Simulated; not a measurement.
# CsAu3: one candidate structure, part 4 of 4

Where does CsAu3 go from the start given, Ni3Sn (D0_19) type (P6_3/mmc, No. 194)?

DFT PBE, scalar-relativistic, plane waves, PAW. Earlier steps stand in the parts before.

## Step 5: Changed: mp_grid.grid [4, 4, 5], hubbard.sites [{species: Au, l: d, u_eff: 8.0}], hubbard.double_counting amf

input.yaml

```yaml
crystal:
  lattice:
    - [8.1129743654, 0.0, 0.0]
    - [-4.0564871827, 7.0260419007, 0.0]
    - [0.0, 0.0, 4.5498669189]
  atoms:
    - { symbol: Cs, position: [0.3333333333, 0.6666666667, 0.25] }
    - { symbol: Cs, position: [0.6666666667, 0.3333333333, 0.75] }
    - { symbol: Au, position: [0.8805051514, 0.7610103029, 0.25] }
    - { symbol: Au, position: [0.1194948486, 0.8805051514, 0.75] }
    - { symbol: Au, position: [0.2389896971, 0.1194948486, 0.25] }
    - { symbol: Au, position: [0.1194948486, 0.2389896971, 0.75] }
    - { symbol: Au, position: [0.8805051514, 0.1194948486, 0.25] }
    - { symbol: Au, position: [0.7610103029, 0.8805051514, 0.75] }
basis:
  ecutwfc: 420
kpoints:
  mp_grid: { grid: [4, 4, 5] }
hamiltonian:
  xc: pbe
  hubbard: { sites: [{ species: Au, l: d, u_eff: 8.0 }], double_counting: amf }
scf:
  occupations: { method: gaussian, width: 0.1 }
output:
  forces: true
  eigenvalues: true
  stress: true
```

Launch:

```sh
dft run input.yaml --threads 1 --pin off --max-ram 2560MiB --backend cpu --events-out ev --progress --plain --runs-dir out
```

Log:

```text
Warning: RAYON_NUM_THREADS=1 ignored (pool sized by the plan → 1); use --threads N
Cs: projections on atomic orbitals take those of the free atom [Kr 4d10] 5s2 5p6 6s1, of charge +0.00 (hamiltonian.pseudopotentials.projection_atoms); the dataset's partial waves leave at most 8.5e-6 of an orbital's norm unspanned inside its sphere
Au: projections on atomic orbitals take those of the free atom [Kr 4d10 4f14] 5s2 5p6 5d10 6s1, of charge +0.00 (hamiltonian.pseudopotentials.projection_atoms); the dataset's partial waves leave at most 9.9e-5 of an orbital's norm unspanned inside its sphere
Engine: dft, x86_64-unknown-linux-gnu
Pseudopotentials: kind: paw
Pseudopotential: Cs, paw, valence charge 9, recommended cutoff 420 eV (normal), Cs.paw
Pseudopotential: Au, paw, valence charge 19, recommended cutoff 420 eV (normal), Au.paw
Functional definition: PBE
  parameter kappa = 0.804
  parameter beta = 0.06672455060314922
  exchange = pbe_x(kappa = kappa, mu = beta*pi^2/3)
  correlation = pbe_c(beta = beta)
Crystal: 8 atoms, lattice volume = 259.352 Å³
Basis set: ecut = 420 eV, 5073 PW (Γ), exchange–correlation on 120×120×64 points (8 copies of the dense FFT grid, shifted against one another)
Bands: 80, of which v1, the nominal top of the filled ones, is band 66 counted from 1 (65 counted from 0)
Symmetry: 24 space group operations
Space group: P63/mmc (ITA 194), of the structure as read, at distance tolerance 6.4e-5 Å
k-points: 12 of 80
Non-local potential: Cs, projectors of the file, l = 0: 3, l = 1: 2, l = 2: 2, l = 3: 2
Non-local potential: Au, projectors of the file, l = 0: 3, l = 1: 2, l = 2: 2, l = 3: 1
PAW form: soft (Blöchl's): semilocal exchange-correlation on the pseudo side does not see the compensation charge
PAW one-centre angular grid: Cs, 194 points (default); XC on 64 Gauss nodes
PAW one-centre angular grid: Au, 590 points (default); XC on 64 Gauss nodes
Initial density: superposition of atomic densities (chi_scale 0.1, normalization cell, long waves of neutral atoms under a Hubbard term (reshape's long-wave potential 0.04 eV rms, cloud 3.80 Å wide))
Initial wavefunctions: pseudopotential atomic-orbital guess
Functional: x = pbe(κ = 0.804, μ = 0.2195149727645171), c = pbe(β = 0.06672455060314922)
SCF iter   1: F=—  HF=-90257.993627 eV  |F-HF|=—  |Δ(HF+E_count)|=         —  Δρ=1.36e-1  dr2=1.63e2  ethr=3.10e-3  ⟨swp⟩=8.2  Hψ=4091  notcnv=0  defer=1
preconditioner: auto → LDOS  [metal: Δε(μ)=0.102 eV  Ē_g=5.932 eV  σ=0.100 eV  W_gap=0.44  n_scr=68 (ndim 8)  ℏωp=20.6 eV  f_vac=0.135  D(μ)=6.25/eV (n_scr^D=44)  β→1.0]
SCF iter   2: F=—  HF=-90237.999319 eV  |F-HF|=—  |Δ(HF+E_count)|=    2.00e1  Δρ=6.52e-2  dr2=9.52e0  ethr=3.10e-3  ⟨swp⟩=4.1  Hψ=2538  notcnv=0  defer=73
SCF iter   3: F=—  HF=-90237.847481 eV  |F-HF|=—  |Δ(HF+E_count)|=   1.52e-1  Δρ=1.92e-2  dr2=1.21e0  ethr=3.10e-3  ⟨swp⟩=2.9  Hψ=2025  notcnv=0  defer=76
SCF iter   4: F=—  HF=-90237.684737 eV  |F-HF|=—  |Δ(HF+E_count)|=   1.63e-1  Δρ=4.45e-3  dr2=7.54e-2  ethr=9.19e-4  ⟨swp⟩=2.3  Hψ=1447  notcnv=0  defer=76
SCF iter   5: F=—  HF=-90237.673175 eV  |F-HF|=—  |Δ(HF+E_count)|=   1.16e-2  Δρ=8.12e-4  dr2=3.43e-3  ethr=5.71e-5  ⟨swp⟩=2.0  Hψ=1356  notcnv=0  defer=76
SCF iter   6: F=—  HF=-90237.673403 eV  |F-HF|=—  |Δ(HF+E_count)|=   2.28e-4  Δρ=2.48e-4  dr2=2.08e-4  ethr=2.60e-6  ⟨swp⟩=2.0  Hψ=1360  notcnv=0  defer=76
SCF iter   7: F=—  HF=-90237.673445 eV  |F-HF|=—  |Δ(HF+E_count)|=   4.20e-5  Δρ=5.72e-5  dr2=7.19e-6  ethr=1.57e-7  ⟨swp⟩=2.1  Hψ=1430  notcnv=0  defer=73
SCF iter   8: F=—  HF=-90237.673829 eV  |F-HF|=—  |Δ(HF+E_count)|=   3.84e-4  Δρ=1.24e-5  dr2=7.41e-7  ethr=5.45e-9  ⟨swp⟩=2.1  Hψ=1424  notcnv=0  defer=73
SCF iter   9: F=-90237.673829 eV  HF=-90237.673829 eV  |F-HF|=8.72e-9  |Δ(HF+E_count)|=   4.53e-8  Δρ=3.46e-6  dr2=3.52e-8  ethr=7.58e-11  ⟨swp⟩=15.4  Hψ=5587  notcnv=0
SCF 1 converged in 9 iterations: F = -90237.673829 eV  dr2 = 3.52e-8
SCF converged after 9 iterations
Free energy (F): -90237.673829 eV
Harris-Foulkes:  -90237.673829 eV  (|F-HF|=8.72e-9)
Internal energy: -90237.647459 eV  (E = F + TS)
E sigma→0 (E₀):  -90237.660644 eV
Entropy (-TS):   -0.026371 eV (-3.296 meV/atom)
Fermi energy:    9.576577 eV
--- Per-component energies (eV) ---
  E_band       = -2474.041368
  E_kinetic    = 3915.978663
  E_local      = -24303.768016  (includes V_loc(G=0)·N_el)
  E_nonlocal   = 503.602441
  E_hartree    = 10762.870749
  E_xc         = -1713.955751
  E_vxc        = -1899.806371  (∫ρ·V_xc dr)
  E_hubbard    = -0.071439  (on-site DFT+U / exact-exchange correction)
  E_vhub       = -0.142882  (the Hubbard potential's part of the band-sum identity)
  E_paw        = -68375.145634  (= ΣΔE_a)
  E_vpaw       = -2215.641346  (= ΣTr[D̂ρ^β])
  E_aug_tail   = 0.008609  (compensation charges beyond the density's cutoff)
  E_ewald      = -11027.167080
  E_smearing   = -0.026371  (= −TS)
  E_closure    = -0.000000  (closes the sum)
  Σ components = -90237.673829   (vs F -90237.673829, Δ=0.00e0)
DFT+U double counting: amf (around mean field; hamiltonian.hubbard.double_counting)
--- Forces (eV/Å), atoms counted from 1 ---
  atom   1  Cs     0.00000000     0.00000000     0.00000000
  atom   2  Cs    -0.00000000    -0.00000000     0.00000000
  atom   3  Au    -0.00000000    -0.02631333     0.00000000
  atom   4  Au     0.02278802    -0.01315667     0.00000000
  atom   5  Au     0.02278802     0.01315667     0.00000000
  atom   6  Au    -0.00000000     0.02631333     0.00000000
  atom   7  Au    -0.02278802     0.01315667     0.00000000
  atom   8  Au    -0.02278802    -0.01315667     0.00000000
  max |Σ_I F_I| component: 4.86e-17 eV/Å
--- Stress (GPa, compression-positive) ---
        0.021248       0.000000       0.000000
        0.000000       0.021248       0.000000
        0.000000       0.000000      -0.542653
  P = ⅓ Tr σ = -0.1667 GPa (-1.667 kbar)
--- Band table (eV; the first three rows and the last of 12) ---
  k-point 0: bands = ["-95.4915", "-95.4861", "-95.4861", "-95.4805", "-95.4805", "-95.4804", "-47.0876", "-47.0352", "-47.0352", "-46.9686", "-46.9686", "-46.9613", "-46.9454", "-46.9454", "-46.9434", "-46.9434", "-46.9312", "-46.9068", "-46.8902", "-46.8889", "-46.8482", "-46.8482", "-46.8384", "-46.8384", "-12.4547", "-12.4415", "0.5846", "0.5846", "0.7015", "0.7015", "0.7906", "0.8406", "2.2481", "3.9206", "3.9538", "3.9538", "4.3091", "4.3107", "4.3107", "4.3561", "4.9073", "5.1704", "5.1704", "5.3247", "5.3751", "5.3751", "5.8688", "5.8688", "6.3474", "6.3474", "6.3812", "6.6110", "6.6833", "6.6833", "6.7228", "6.7311", "6.7311", "6.8081", "6.8081", "6.9974", "6.9974", "7.1605", "7.6912", "7.6912", "8.3504", "9.6763", "9.7439", "9.7439", "11.0091", "12.0259", "13.8802", "13.8929", "13.8929", "14.3610", "14.6729", "14.7417", "14.7417", "14.9622", "14.9622", "15.2510"]
  k-point 1: bands = ["-95.4904", "-95.4855", "-95.4855", "-95.4814", "-95.4809", "-95.4809", "-47.0733", "-47.0422", "-47.0422", "-46.9851", "-46.9851", "-46.9545", "-46.9503", "-46.9503", "-46.9486", "-46.9139", "-46.9139", "-46.9028", "-46.8970", "-46.8901", "-46.8482", "-46.8482", "-46.8396", "-46.8396", "-12.4452", "-12.4345", "0.6173", "0.6173", "0.6433", "0.6632", "0.7186", "0.7186", "2.5816", "3.8142", "3.9283", "3.9283", "4.4441", "4.4493", "4.4493", "4.4791", "5.1427", "5.1711", "5.1711", "5.2012", "5.2012", "5.4892", "5.8097", "6.1235", "6.1235", "6.1397", "6.1397", "6.5417", "6.5417", "6.5734", "6.5734", "6.6645", "6.8212", "6.8212", "7.0090", "7.1096", "7.3512", "7.3512", "7.7938", "7.7938", "7.8497", "9.6033", "10.0724", "10.0724", "10.2064", "11.8581", "12.6901", "12.6901", "13.3714", "13.3714", "14.1759", "14.1759", "14.4357", "15.2691", "15.3486", "15.9667"]
  k-point 2: bands = ["-95.4877", "-95.4843", "-95.4839", "-95.4839", "-95.4821", "-95.4821", "-47.0422", "-47.0422", "-47.0358", "-47.0217", "-47.0217", "-46.9886", "-46.9367", "-46.9209", "-46.9209", "-46.9147", "-46.9051", "-46.9051", "-46.8976", "-46.8932", "-46.8467", "-46.8467", "-46.8429", "-46.8429", "-12.4286", "-12.4245", "0.4185", "0.4193", "0.6868", "0.6868", "0.7298", "0.7298", "3.2518", "3.6399", "4.0976", "4.0976", "4.5609", "4.5609", "4.7499", "4.8601", "4.8601", "4.9447", "5.1177", "5.1177", "5.1895", "5.5900", "5.8161", "5.8278", "5.8278", "5.9589", "5.9589", "6.6785", "6.6785", "6.7654", "6.7654", "6.7862", "6.8295", "6.9748", "7.0125", "7.1455", "7.1455", "7.4062", "7.4062", "7.5272", "8.4697", "8.4697", "10.0963", "10.0963", "11.1023", "11.1024", "11.4514", "12.0073", "12.0073", "12.3938", "14.8105", "14.8105", "15.4235", "15.6106", "15.6422", "15.6422"]
  k-point 11: bands = ["-95.4877", "-95.4842", "-95.4839", "-95.4839", "-95.4821", "-95.4821", "-47.0422", "-47.0422", "-47.0358", "-47.0217", "-47.0217", "-46.9886", "-46.9367", "-46.9209", "-46.9209", "-46.9147", "-46.9051", "-46.9051", "-46.8976", "-46.8932", "-46.8467", "-46.8467", "-46.8429", "-46.8429", "-12.4271", "-12.4257", "0.4138", "0.4153", "0.6566", "0.7018", "0.7209", "0.7260", "3.2160", "3.6415", "4.1258", "4.1297", "4.5490", "4.5516", "4.7872", "4.8809", "4.8903", "4.9993", "5.1253", "5.1326", "5.3166", "5.6173", "5.8046", "5.8171", "5.8453", "5.9649", "5.9934", "6.6869", "6.7158", "6.7211", "6.7533", "6.7633", "6.8242", "6.9175", "7.0511", "7.1418", "7.1490", "7.3595", "7.3637", "7.5132", "8.1776", "8.3040", "9.9262", "9.9631", "11.0204", "11.2118", "11.6824", "12.1036", "12.6893", "12.8783", "13.6847", "14.5922", "14.8192", "15.4440", "15.8183", "15.9038"]
Occupation matrices written to <dir>
```

Wall time 18 s (1 thread of Intel Xeon Platinum 8488C (Sapphire Rapids), shared host); peak memory 0.72 GiB.

```
    run     ending                                         energy change  pressure (GPa)  gap (eV)  force (eV/Å)  cycles     time
 step 4  converged                                                     0             0.0      0.00          0.00       -  3.3 min
variant  converged  +12.5 meV/atom (U changed: no physical gain or loss)            -0.2      0.00          0.03       9     18 s
```

Changing the k-point mesh and Hubbard U moves the energy by +12.5 meV/atom, and the largest force goes from 0.00 to 0.03 eV/Å. The U term adds an energy of its own, so the shift says nothing about which run is better.

## Step 6: Ranking

What follows sums up all 4 parts.

Formation energies count from the elements, computed with the same settings in runs not shown here.

Rows marked E are candidates relaxed earlier by the same steps.

```
candidate                                   start  space group at the end  atoms  volume (Å³/atom)  energy above the lowest (meV/atom)  gap on the mesh (eV)  formation energy (eV/atom)
        A  Ni3Sn (D0_19) type (P6_3/mmc, No. 194)                P6_3/mmc      8             32.42                                 0.0                  0.00                      -0.035
       E1       BiF3 (D0_3) type (Fm-3m, No. 225)                   Fm-3m      4             26.90                               466.6                  0.00                      +0.432
```

**Reading.** A (P6_3/mmc) is lowest, 467 meV/atom under E1. The ranking holds among these candidates alone. With -0.04 eV/atom the lowest lies under the elements, which doesn't yet make it stable against other compounds of them. The runs treat Au without spin-orbit coupling.
